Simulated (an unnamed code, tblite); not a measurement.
# KH with GFN1-xTB from a Python script

These are simulated results from tblite 0.8.0, not measurements. The cell was built from a prototype and was relaxed with r2SCAN in plane waves (unnamed code). Not every such cell is a known phase. All runs are without spin polarisation.

It is hexagonal, P6_3mc (No. 186); a = 4.463 Å, c = 13.724 Å in the conventional setting, 29.60 Å³ an atom. K has 4 H at 2.68–2.72 Å; K has 4 H at 2.67–2.68 Å; H has 4 K at 2.68–2.72 Å; H has 4 K at 2.67–2.68 Å.

tblite solves periodic systems at the zone centre alone, so the script builds a cluster of 3×3×1 conventional cells (72 atoms), which folds in a coarse mesh of k points.

run.py reads:

```python
import json
from ase import Atoms
from ase.build import make_supercell
from ase.units import Bohr, GPa, Hartree
from tblite.interface import Calculator

atoms = Atoms(['K', 'K', 'K', 'K', 'H', 'H', 'H', 'H'],
              cell=[[4.46336591, 0.0, 0.0], [-2.23168296, 3.86538827, 0.0], [0.0, 0.0, 13.72439455]],
              scaled_positions=[[0.0, 0.0, -0.005357862], [0.333333333, 0.666666667, 0.246306297], [0.0, 0.0, 0.494642138], [0.666666667, 0.333333333, 0.746306297], [0.0, 0.0, 0.192923193], [0.333333333, 0.666666667, 0.441128371], [0.0, 0.0, 0.692923193], [0.666666667, 0.333333333, 0.941128371]],
              pbc=True)
cluster = make_supercell(atoms, [[3, 0, 0], [0, 3, 0], [0, 0, 1]])
calc = Calculator('GFN1-xTB', cluster.numbers, cluster.positions / Bohr, lattice=cluster.cell[:] / Bohr, periodic=cluster.pbc)
calc.set('temperature', 0.02 / Hartree)
calc.set('max-iter', 150)
res = calc.singlepoint()
levels = res.get('orbital-energies') * Hartree
nv = round(res.get('orbital-occupations').sum() / 2)
cells = len(cluster) // len(atoms)
out = {'energy_per_cell': res.get('energy') * Hartree / cells, 'homo': levels[nv - 1], 'lumo': levels[nv],
       'stress': (-res.get('virial') * Hartree / cluster.get_volume() / GPa).tolist(), 'charges': res.get('charges')[:len(atoms)].tolist(), 'electrons': 2 * nv / cells}
json.dump(out, open('results.json', 'w'))
for key, value in out.items():
    print(key, value)
```

Command: `python run.py`.

The log:

```
------------------------------------------------------------
  cycle        total energy    energy error   density error
------------------------------------------------------------
      1     -19.84885445617  -1.9705694E+01   5.4324327E-01
      2      20.58375875667   4.0432613E+01   5.7281802E-01
      3     -18.90250062484  -3.9486259E+01   3.2134743E-01
      4     -23.91086709807  -5.0083665E+00   1.9813114E-01
      5     -32.59292796247  -8.6820609E+00   7.1067955E-02
      6     -32.23384284779   3.5908511E-01   7.8781828E-02
      7     -33.70234130694  -1.4684985E+00   2.0665233E-02
      8     -33.76758782702  -6.5246520E-02   1.2932299E-02
      9     -33.80841197363  -4.0824147E-02   1.4254400E-03
     10     -33.80851892025  -1.0694662E-04   1.2063733E-03
     11     -33.80885617156  -3.3725131E-04   3.2697411E-04
     12     -33.80888098109  -2.4809538E-05   1.0997424E-04
     13     -33.80888409706  -3.1159650E-06   1.0647155E-05
     14     -33.80888412551  -2.8452689E-08   2.5369963E-06
------------------------------------------------------------

energy_per_cell -102.22073299915529
homo 8.3497283881142
lumo 13.88489888179421
stress [[-2.3593491043549277, -0.009114378151202796, 0.00014717382636342317], [-0.009114378151202765, -2.3698780310390526, 0.0001322416997258055], [0.00014717382636341073, 0.0001322416997257874, -1.9418936087317176]]
charges [0.46184605963066616, 0.4693892895725249, 0.4627896010411605, 0.4701194435774284, -0.46505942518276383, -0.46747860892052967, -0.4652438205292797, -0.4673256519836786]
electrons 8.0
```

The cycle table is in hartree for the whole cluster, and the lines after it are in eV (the energy for one cell). The printed stress is in GPa and positive in compression, and the pressure is its mean diagonal.

GFN1-xTB gives a gap of 5.54 eV. On the same cell, plane-wave PBE (unnamed code, 6×6×2 k points and the special points) gives a gap of 3.59 eV and r2SCAN a gap of 3.90 eV; on shared hosts these took about 7.4 and 19 core-seconds on the 8-atom cell. Semilocal gaps usually lie below measured ones. xTB was fitted to molecules, so gaps, charges and pressures of solids can be far off, and the gap also depends on the size of the cluster.

The same script was run on cells scaled at fixed shape and fractional coordinates:

```
volume (Å³/atom)  energy (meV/atom)  pressure (GPa, positive in compression)  gap (eV)
           26.05              -44.7                                    -1.71      6.00
           27.82              -23.8                                    -2.04      5.76
           29.60                0.0                                    -2.22      5.54
           31.37               25.1                                    -2.28      5.34
           33.15               50.4                                    -2.26      5.15
```

The minimum lies beyond the smallest of these volumes.

xTB was fitted mostly to molecules, and a small cluster samples few k points, so gaps, pressures and kinks along a curve can be far from a solid's.
